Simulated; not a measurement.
**K4PbS3: from a guess to a relaxed structure**

Where does this trial cell of K4PbS3 go when cell and atoms are let free?

Method: DFT PBE, scalar-relativistic, plane waves, PAW.

## Step 1: Starting point

The structure is tetragonal, space group P4/mmm (No. 123). The conventional cell has a = 6.383 Å, b = 6.383 Å, c = 5.894 Å, α = 90.00°, β = 90.00°, γ = 90.00°. K (site symmetry m2m) is surrounded by 1 S at 2.35 Å. Pb (site symmetry 4/mmm) has 6 S at 2.95 to 3.19 Å in its first shell of neighbours. S (site symmetry mmm) is surrounded by 2 Pb at 3.19 Å. S (site symmetry 4/mmm) has 4 K at 2.35 Å and 2 Pb at 2.95 Å in its first shell of neighbours.

Structure file:

```
CELL_PARAMETERS angstrom
6.38265 0.00000 0.00000
0.00000 6.38265 0.00000
0.00000 0.00000 5.89450
ATOMIC_POSITIONS crystal
K 0.26041 0.26041 0.00000
K 0.73959 0.73959 0.00000
K 0.73959 0.26041 0.00000
K 0.26041 0.73959 0.00000
Pb 0.00000 0.00000 0.50000
S 0.00000 0.50000 0.50000
S 0.50000 0.00000 0.50000
S 0.00000 0.00000 0.00000
```

Recipe of the guess: random cell by space group and Wyckoff sites (P4/mmm, No. 123). Lengths come from tabulated atomic sizes and are only a guess.

## Step 2: The guess as it stands, on a coarse mesh

Input file input.yaml:

```yaml
crystal:
  lattice:
    - [6.38264892, 0.0, 0.0]
    - [0.0, 6.38264892, 0.0]
    - [0.0, 0.0, 5.89449555]
  atoms:
    - { symbol: K, position: [0.26041217, 0.26041217, 0.0] }
    - { symbol: K, position: [0.73958783, 0.73958783, 0.0] }
    - { symbol: K, position: [0.73958783, 0.26041217, 0.0] }
    - { symbol: K, position: [0.26041217, 0.73958783, 0.0] }
    - { symbol: Pb, position: [0.0, 0.0, 0.5] }
    - { symbol: S, position: [0.0, 0.5, 0.5] }
    - { symbol: S, position: [0.5, 0.0, 0.5] }
    - { symbol: S, position: [0.0, 0.0, 0.0] }
basis:
  ecutwfc: 420
kpoints:
  mp_grid: { grid: [4, 4, 4] }
hamiltonian:
  xc: pbe
scf:
  occupations: { method: gaussian, width: 0.1 }
  lower_state_search: "off"
output:
  forces: true
  stress: true
  eigenvalues: true
```

Started as:

```bash
$ dft run input.yaml --threads 1 --pin off --max-ram 2560MiB --backend cpu --events-out ev --progress --plain --runs-dir out
```

What it wrote (excerpt; [...] marks lines left out):

```text
[...]
SCF converged after 7 iterations
Free energy (F): -20764.123315 eV
[...]
E sigma→0 (E₀):  -20764.123315 eV
Fermi energy:    5.639207 eV
[...]
--- Forces (eV/Å), atoms counted from 1 ---
  atom   1  K      2.87211831     2.87211831     0.00000000
  atom   2  K     -2.87211831    -2.87211831     0.00000000
  atom   3  K     -2.87211831     2.87211831     0.00000000
  atom   4  K      2.87211831    -2.87211831     0.00000000
  atom   5  Pb    -0.00000000     0.00000000     0.00000000
  atom   6  S      0.00000000     0.00000000     0.00000000
  atom   7  S     -0.00000000     0.00000000     0.00000000
  atom   8  S     -0.00000000    -0.00000000     0.00000000
[...]
--- Stress (GPa, compression-positive) ---
       15.514488       0.000000       0.000000
        0.000000      15.514488       0.000000
        0.000000       0.000000      -6.008599
  P = ⅓ Tr σ = 8.3401 GPa (83.401 kbar)
--- Band table (eV; the first three rows and the last of 18) ---
[...]
```

It took 7.3 s on 1 thread of Intel Xeon Platinum 8488C (Sapphire Rapids), shared host; peak memory 0.53 GiB.

From the probe: pressure 8.3 GPa, largest force 4.06 eV/Å, gap on this mesh 0.71 eV. A guess like this is first relaxed loosely on the coarse mesh.

[end of part 1 of 3]
